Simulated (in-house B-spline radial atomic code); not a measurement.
**Hs⁷⁹⁺: excited configurations**

Wanted: excitation energies of Hs⁷⁹⁺ as differences of total energies (ΔSCF).

Program: in-house B-spline radial atomic code version 1. Level of theory: Dirac-Hartree-Fock, average of configuration, Fermi nucleus, basis-set limit. These are calculated values, not measurements, unless marked.

### Step 1. Starting point

```
element       : hassium (Z = 108)
charge        : +79
electrons     : 29
configuration : [Ar] 3d10 4s1
Hamiltonian   : Dirac-Coulomb
nucleus       : Fermi, rms radius 5.967 fm
```

The outer shells:

[Ar] 3d10 4s1
```
[Ar] core
3d [↑↓][↑↓][↑↓][↑↓][↑↓]
4s [↑ ]
```

The boxes draw the filling by Hund's rule, which heavy ions in jj coupling don't follow; these runs average over all states of the configuration.

Settings, as recorded:

```ini
Z = 108
electrons = 29.0
configuration = [Ar] 3d10 4s1
hamiltonian = dirac
method = hf
spin_polarised = False
nucleus = fermi
rms_radius = 5.966643181944908
mass_number = 269
atomic_mass = 269.133649
speed_of_light = 137.035999084
```

From the earlier run of the reference: total energy -36427.932280 hartree. Levels, eight at most:

```csv
orbital,occupation,energy (eV),<r> (bohr)
2p1/2,2,-39825.7,0.03383
2p3/2,4,-30934.1,0.04638
3s1/2,2,-14842.3,0.1118
3p1/2,2,-14388.0,0.1037
3p3/2,4,-12143.0,0.1243
3d3/2,4,-11486.8,0.1060
3d5/2,6,-11079.6,0.1118
4s1/2,1,-7361.34,0.2216
```

### Step 2. Configuration [Ne] 3s2 3p5 3d10 4s1 6s1

The settings differ from step 1 so:

```diff
@@ -2,3 +2,3 @@
 electrons = 29.0
-configuration = [Ar] 3d10 4s1
+configuration = [Ne] 3s2 3p5 3d10 4s1 6s1
 hamiltonian = dirac
```

Results of the run (chosen fields of its result record, rounded):

```text
status: converged
scf [iteration, energy, orbital gradient]:
  - [1, -35938.766706, 16.9]
  - [2, -36061.8489391, 2.48]
  - [3, -36062.6511246, 0.699]
  - [4, -36062.8237634, 0.305]
  - [5, -36062.8756872, 0.289]
  - [6, -36062.8753752, 0.0307]
  - [7, -36062.8753562, 0.0467]
  - [8, -36062.8753674, 0.00263]
  - [9, -36062.8753676, 0.000306]
  - [10, -36062.8753676, 0.000102]
  - [11, -36062.8753676, 4.41e-06]
  - [12, -36062.8753676, 4.16e-07]
energy [hartree]: {"total": -36062.8753676, "kinetic": 51383.8767016, "nuclear": -91643.3763847, "coulomb": 4581.3004804, "exact_exchange": -384.67616487}
breit [hartree]: {"gaunt": 68.44229, "retardation": -6.561914, "frequency_dependence": -2.00333}
qed [hartree]: {"self_energy": 70.6367, "uehling": -23.5478, "wichmann_kroll": 1.453166}
recoil [hartree]: 0.04154314
total_with_corrections [hartree]: -35954.4147204
orbitals [hartree, bohr; first row names the columns]:
  - ["name", "occ", "eps", "<r>"]
  - ["1s1/2", 2.0, -6639.0113, 0.010514]
  - ["2s1/2", 2.0, -1507.7384, 0.043044]
  - ["2p1/2", 2.0, -1470.919, 0.03383]
  - ["2p3/2", 4.0, -1143.7003, 0.046379]
  - ["3s1/2", 2.0, -549.9905, 0.11153]
  - ["3p1/2", 1.6667, -533.93636, 0.10336]
  - ["3p3/2", 3.3333, -450.99547, 0.12377]
  - ["3d3/2", 4.0, -427.15114, 0.10555]
  - ["3d5/2", 6.0, -412.07746, 0.11127]
  - ["4s1/2", 1.0, -269.41238, 0.2206]
  - ["6s1/2", 1.0, -112.43765, 0.55201]
sum_r [bohr^k]: {"-1": 849.1534, "1": 3.030609, "2": 0.6618803}
energy_minus_base [hartree]: 365.056913
energy_minus_base_with_corrections [hartree]: 363.999074
```

It took 0.61 s on 1 thread, shared host.

energy_minus_base is the energy less that of the reference run.

Radial density 4πr²n(r) and radial functions P(r) = rR(r):

```csv
r (bohr),4πr²n,3p3/2,4s1/2,6s1/2
0.00109,63.34,0.0254,0.6179,0.1973
0.00161,92.47,0.0506,0.7259,0.2315
0.00239,127.9,0.1002,0.8143,0.2592
0.00355,162.8,0.1945,0.8427,0.2673
0.00526,184.4,0.3640,0.7508,0.2363
0.00780,180.9,0.6503,0.4644,0.1424
0.0116,158.9,1.0828,-0.0665,-0.0295
0.0171,155.8,1.5892,-0.7346,-0.2417
0.0254,191.6,1.9246,-1.2002,-0.3769
0.0377,202.1,1.5332,-0.8268,-0.2230
0.0559,161.1,-0.0496,0.5953,0.2549
0.0828,172.2,-2.2285,1.7139,0.4888
0.123,143.5,-3.0960,0.3398,-0.2329
0.182,44.00,-1.8483,-2.2543,-0.5861
0.270,7.072,-0.4238,-1.9959,1.1122
0.400,0.4392,-0.0264,-0.4895,0.4318
0.593,3.155,-0.0003,-0.3005,-1.7507
0.879,0.2847,0.0000,-0.0820,-0.5270
1.30,0.0001992,0.0000,-0.0022,-0.0139
1.93,1.689e-10,0.0000,0.0000,0.0000
```

Clear maxima of the radial density (full grid of the record): 0.0064, 0.031, 0.10, 0.59 bohr.

X-ray form factor of the spherical density:

```csv
sinθ/λ (1/Å),f (electrons)
0,29.000
0.1,28.951
0.2,28.809
0.3,28.582
0.4,28.282
0.6,27.532
0.8,26.679
1,25.795
1.4,23.956
1.8,21.865
2.5,17.863
4,11.014
6,6.544
```

### Step 3. Run with [Ar] 3d9 4s1 7f1

The settings differ from step 2 so:

```diff
@@ -2,3 +2,3 @@
 electrons = 29.0
-configuration = [Ne] 3s2 3p5 3d10 4s1 6s1
+configuration = [Ar] 3d9 4s1 7f1
 hamiltonian = dirac
```

From the record:

```text
status: converged
scf [iteration, energy, orbital gradient]:
  - [1, -35962.1520611, 12.9]
  - [2, -36081.1051769, 1.34]
  - [3, -36081.8730299, 0.613]
  - [4, -36082.0322676, 0.28]
  - [5, -36082.0734577, 0.0236]
  - [6, -36082.073803, 7.05e-05]
  - [7, -36082.073803, 8.84e-07]
energy [hartree]: {"total": -36082.073803, "kinetic": 51489.9774351, "nuclear": -91745.0557943, "coulomb": 4559.35101074, "exact_exchange": -386.346454628}
breit [hartree]: {"gaunt": 68.9497, "retardation": -6.625128, "frequency_dependence": -2.059104}
qed [hartree]: {"self_energy": 70.74033, "uehling": -23.55018, "wichmann_kroll": 1.454197}
recoil [hartree]: 0.04134952
total_with_corrections [hartree]: -35973.122646
orbitals [hartree, bohr; first row names the columns]:
  - ["name", "occ", "eps", "<r>"]
  - ["1s1/2", 2.0, -6638.5003, 0.010516]
  - ["2s1/2", 2.0, -1508.5866, 0.043052]
  - ["2p1/2", 2.0, -1471.6542, 0.033816]
  - ["2p3/2", 4.0, -1144.662, 0.046344]
  - ["3s1/2", 2.0, -551.25287, 0.11149]
  - ["3p1/2", 2.0, -534.71919, 0.10335]
  - ["3p3/2", 4.0, -451.63362, 0.12378]
  - ["3d3/2", 3.6, -428.34476, 0.10547]
  - ["3d5/2", 5.4, -413.22169, 0.1112]
  - ["4s1/2", 1.0, -273.88743, 0.22034]
  - ["7f5/2", 0.42857, -67.344811, 0.81406]
  - ["7f7/2", 0.57143, -66.977549, 0.8192]
sum_r [bohr^k]: {"-1": 850.0945, "1": 3.302461, "2": 1.077913}
energy_minus_base [hartree]: 345.858477
energy_minus_base_with_corrections [hartree]: 345.291148
```

Wall time 0.52 s (1 thread, shared host).

### Step 4. Run with [Ne] 3s2 3p5 3d10 4s1 7s1

The settings differ from step 3 so:

```diff
@@ -2,3 +2,3 @@
 electrons = 29.0
-configuration = [Ar] 3d9 4s1 7f1
+configuration = [Ne] 3s2 3p5 3d10 4s1 7s1
 hamiltonian = dirac
```

From the record:

```text
status: converged
scf [iteration, energy, orbital gradient]:
  - [1, -35907.4870478, 16.9]
  - [2, -36030.7170289, 2.18]
  - [3, -36031.5581975, 0.812]
  - [4, -36031.7323657, 0.283]
  - [5, -36031.7772874, 0.109]
  - [6, -36031.7776522, 0.00536]
  - [7, -36031.7776533, 0.0031]
  - [8, -36031.7776533, 0.00021]
  - [9, -36031.7776533, 2.84e-06]
  - [10, -36031.7776533, 3.32e-06]
  - [11, -36031.7776533, 2.81e-07]
energy [hartree]: {"total": -36031.7776533, "kinetic": 51340.7351972, "nuclear": -91551.9246125, "coulomb": 4563.90015255, "exact_exchange": -384.488390535}
breit [hartree]: {"gaunt": 68.40217, "retardation": -6.556075, "frequency_dependence": -2.004052}
qed [hartree]: {"self_energy": 70.59606, "uehling": -23.53328, "wichmann_kroll": 1.452353}
recoil [hartree]: 0.04148582
total_with_corrections [hartree]: -35923.378996
orbitals [hartree, bohr; first row names the columns]:
  - ["name", "occ", "eps", "<r>"]
  - ["1s1/2", 2.0, -6639.7346, 0.010514]
  - ["2s1/2", 2.0, -1508.3877, 0.043043]
  - ["2p1/2", 2.0, -1471.592, 0.033829]
  - ["2p3/2", 4.0, -1144.3532, 0.046378]
  - ["3s1/2", 2.0, -550.5715, 0.11152]
  - ["3p1/2", 1.6667, -534.53392, 0.10335]
  - ["3p3/2", 3.3333, -451.57611, 0.12376]
  - ["3d3/2", 4.0, -427.74709, 0.10554]
  - ["3d5/2", 6.0, -412.66868, 0.11125]
  - ["4s1/2", 1.0, -272.85726, 0.22091]
  - ["7s1/2", 1.0, -78.380397, 0.77341]
sum_r [bohr^k]: {"-1": 848.3062, "1": 3.252098, "2": 0.9896499}
energy_minus_base [hartree]: 396.154627
energy_minus_base_with_corrections [hartree]: 395.034798
```

Wall time 0.54 s (1 thread, shared host).

### Step 5. [Ne] 3s2 3p5 3d10 4s1 8f1

The settings differ from step 4 so:

```diff
@@ -2,3 +2,3 @@
 electrons = 29.0
-configuration = [Ne] 3s2 3p5 3d10 4s1 7s1
+configuration = [Ne] 3s2 3p5 3d10 4s1 8f1
 hamiltonian = dirac
```

From the record:

```text
status: converged
scf [iteration, energy, orbital gradient]:
  - [1, -35881.0882362, 16.9]
  - [2, -36004.5088493, 1.41]
  - [3, -36005.3550337, 0.642]
  - [4, -36005.5294838, 0.293]
  - [5, -36005.5742317, 0.0269]
  - [6, -36005.5746317, 0.000112]
  - [7, -36005.5746317, 1.05e-06]
energy [hartree]: {"total": -36005.5746317, "kinetic": 51296.3922799, "nuclear": -91469.1371489, "coulomb": 4551.52718825, "exact_exchange": -384.356950962}
breit [hartree]: {"gaunt": 68.35198, "retardation": -6.549866, "frequency_dependence": -2.00501}
qed [hartree]: {"self_energy": 70.53336, "uehling": -23.51091, "wichmann_kroll": 1.4511}
recoil [hartree]: 0.04142488
total_with_corrections [hartree]: -35897.2625469
orbitals [hartree, bohr; first row names the columns]:
  - ["name", "occ", "eps", "<r>"]
  - ["1s1/2", 2.0, -6640.3109, 0.010514]
  - ["2s1/2", 2.0, -1508.8503, 0.043043]
  - ["2p1/2", 2.0, -1472.0898, 0.033828]
  - ["2p3/2", 4.0, -1144.8212, 0.046376]
  - ["3s1/2", 2.0, -550.96753, 0.11151]
  - ["3p1/2", 1.6667, -534.94801, 0.10334]
  - ["3p3/2", 3.3333, -451.9802, 0.12375]
  - ["3d3/2", 4.0, -428.1601, 0.10553]
  - ["3d5/2", 6.0, -413.07823, 0.11125]
  - ["4s1/2", 1.0, -274.14164, 0.22038]
  - ["8f5/2", 0.42857, -51.390769, 1.0907]
  - ["8f7/2", 0.57143, -51.145092, 1.0965]
sum_r [bohr^k]: {"-1": 847.539, "1": 3.572062, "2": 1.670195}
energy_minus_base [hartree]: 422.357648
energy_minus_base_with_corrections [hartree]: 421.151248
```

Run time: 0.52 s. Hardware: 1 thread, shared host.

### Step 6. Configuration [Ar] 3d9 4s1 8s1

The settings differ from step 5 so:

```diff
@@ -2,3 +2,3 @@
 electrons = 29.0
-configuration = [Ne] 3s2 3p5 3d10 4s1 8f1
+configuration = [Ar] 3d9 4s1 8s1
 hamiltonian = dirac
```

From the record:

```text
status: converged
scf [iteration, energy, orbital gradient]:
  - [1, -35953.0954234, 12.9]
  - [2, -36072.0176439, 1.95]
  - [3, -36072.7741739, 0.79]
  - [4, -36072.9313261, 0.311]
  - [5, -36072.9720407, 0.0744]
  - [6, -36072.9723745, 0.00272]
  - [7, -36072.9723747, 0.000638]
  - [8, -36072.9723747, 8.76e-05]
  - [9, -36072.9723747, 5.7e-06]
  - [10, -36072.9723747, 3.89e-07]
energy [hartree]: {"total": -36072.9723747, "kinetic": 51492.2934194, "nuclear": -91728.4709123, "coulomb": 4549.51681555, "exact_exchange": -386.311697333}
breit [hartree]: {"gaunt": 68.97459, "retardation": -6.627113, "frequency_dependence": -2.058648}
qed [hartree]: {"self_energy": 70.78178, "uehling": -23.56493, "wichmann_kroll": 1.455023}
recoil [hartree]: 0.0413469
total_with_corrections [hartree]: -35963.9703275
orbitals [hartree, bohr; first row names the columns]:
  - ["name", "occ", "eps", "<r>"]
  - ["1s1/2", 2.0, -6638.7795, 0.010516]
  - ["2s1/2", 2.0, -1508.9417, 0.043052]
  - ["2p1/2", 2.0, -1471.9863, 0.033817]
  - ["2p3/2", 4.0, -1145.0132, 0.046345]
  - ["3s1/2", 2.0, -551.6229, 0.11148]
  - ["3p1/2", 2.0, -535.08175, 0.10335]
  - ["3p3/2", 4.0, -451.9897, 0.12378]
  - ["3d3/2", 3.6, -428.70629, 0.10547]
  - ["3d5/2", 5.4, -413.58246, 0.11119]
  - ["4s1/2", 1.0, -273.8576, 0.22077]
  - ["8s1/2", 1.0, -58.385616, 1.0326]
sum_r [bohr^k]: {"-1": 849.9414, "1": 3.518386, "2": 1.513258}
energy_minus_base [hartree]: 354.959905
energy_minus_base_with_corrections [hartree]: 354.443467
```

Run time: 0.51 s. Hardware: 1 thread, shared host.

### Step 7. Energies above the reference

| net move | configuration | energy above the reference (eV) | with Breit, QED, recoil (eV) | largest <r> (bohr) |
| --- | --- | --- | --- | --- |
| 3d → 7f | [Ar] 3d9 4s1 7f1 | 9411.29 | 9395.85 | 0.819 |
| 3d → 8s | [Ar] 3d9 4s1 8s1 | 9658.95 | 9644.90 | 1.03 |
| 3p → 6s | [Ne] 3s2 3p5 3d10 4s1 6s1 | 9933.70 | 9904.92 | 0.552 |
| 3p → 7s | [Ne] 3s2 3p5 3d10 4s1 7s1 | 10779.9 | 10749.4 | 0.773 |
| 3p → 8f | [Ne] 3s2 3p5 3d10 4s1 8f1 | 11492.9 | 11460.1 | 1.10 |

Quantum defects of the promoted electron, δ = n − ζ/√(−2ε) with ζ = 80 and ε its orbital energy in hartree:

| promotion | δ |
| --- | --- |
| 3d → 7f | 0.096 |
| 3d → 8s | 0.597 |
| 3p → 6s | 0.665 |
| 3p → 7s | 0.610 |
| 3p → 8f | 0.098 |

**Reading.** At the bottom stands 3d → 7f (9411.29 eV), at the top 3p → 8f (11492.9 eV). Koopmans' estimate of the ionisation threshold is 7361.34 eV; 5 configurations exceed it by over 2 % and could autoionise. Of those tabulated, the defect is largest for 6s (0.67) and least for 7f (0.10); at this charge much of the defect is relativistic. Two partly filled shells share a symmetry and can mix in the average, which may lower the energy, for: 3d → 8s; 3p → 6s; 3p → 7s. These are averages over configurations, without correlation, not spectroscopic levels.
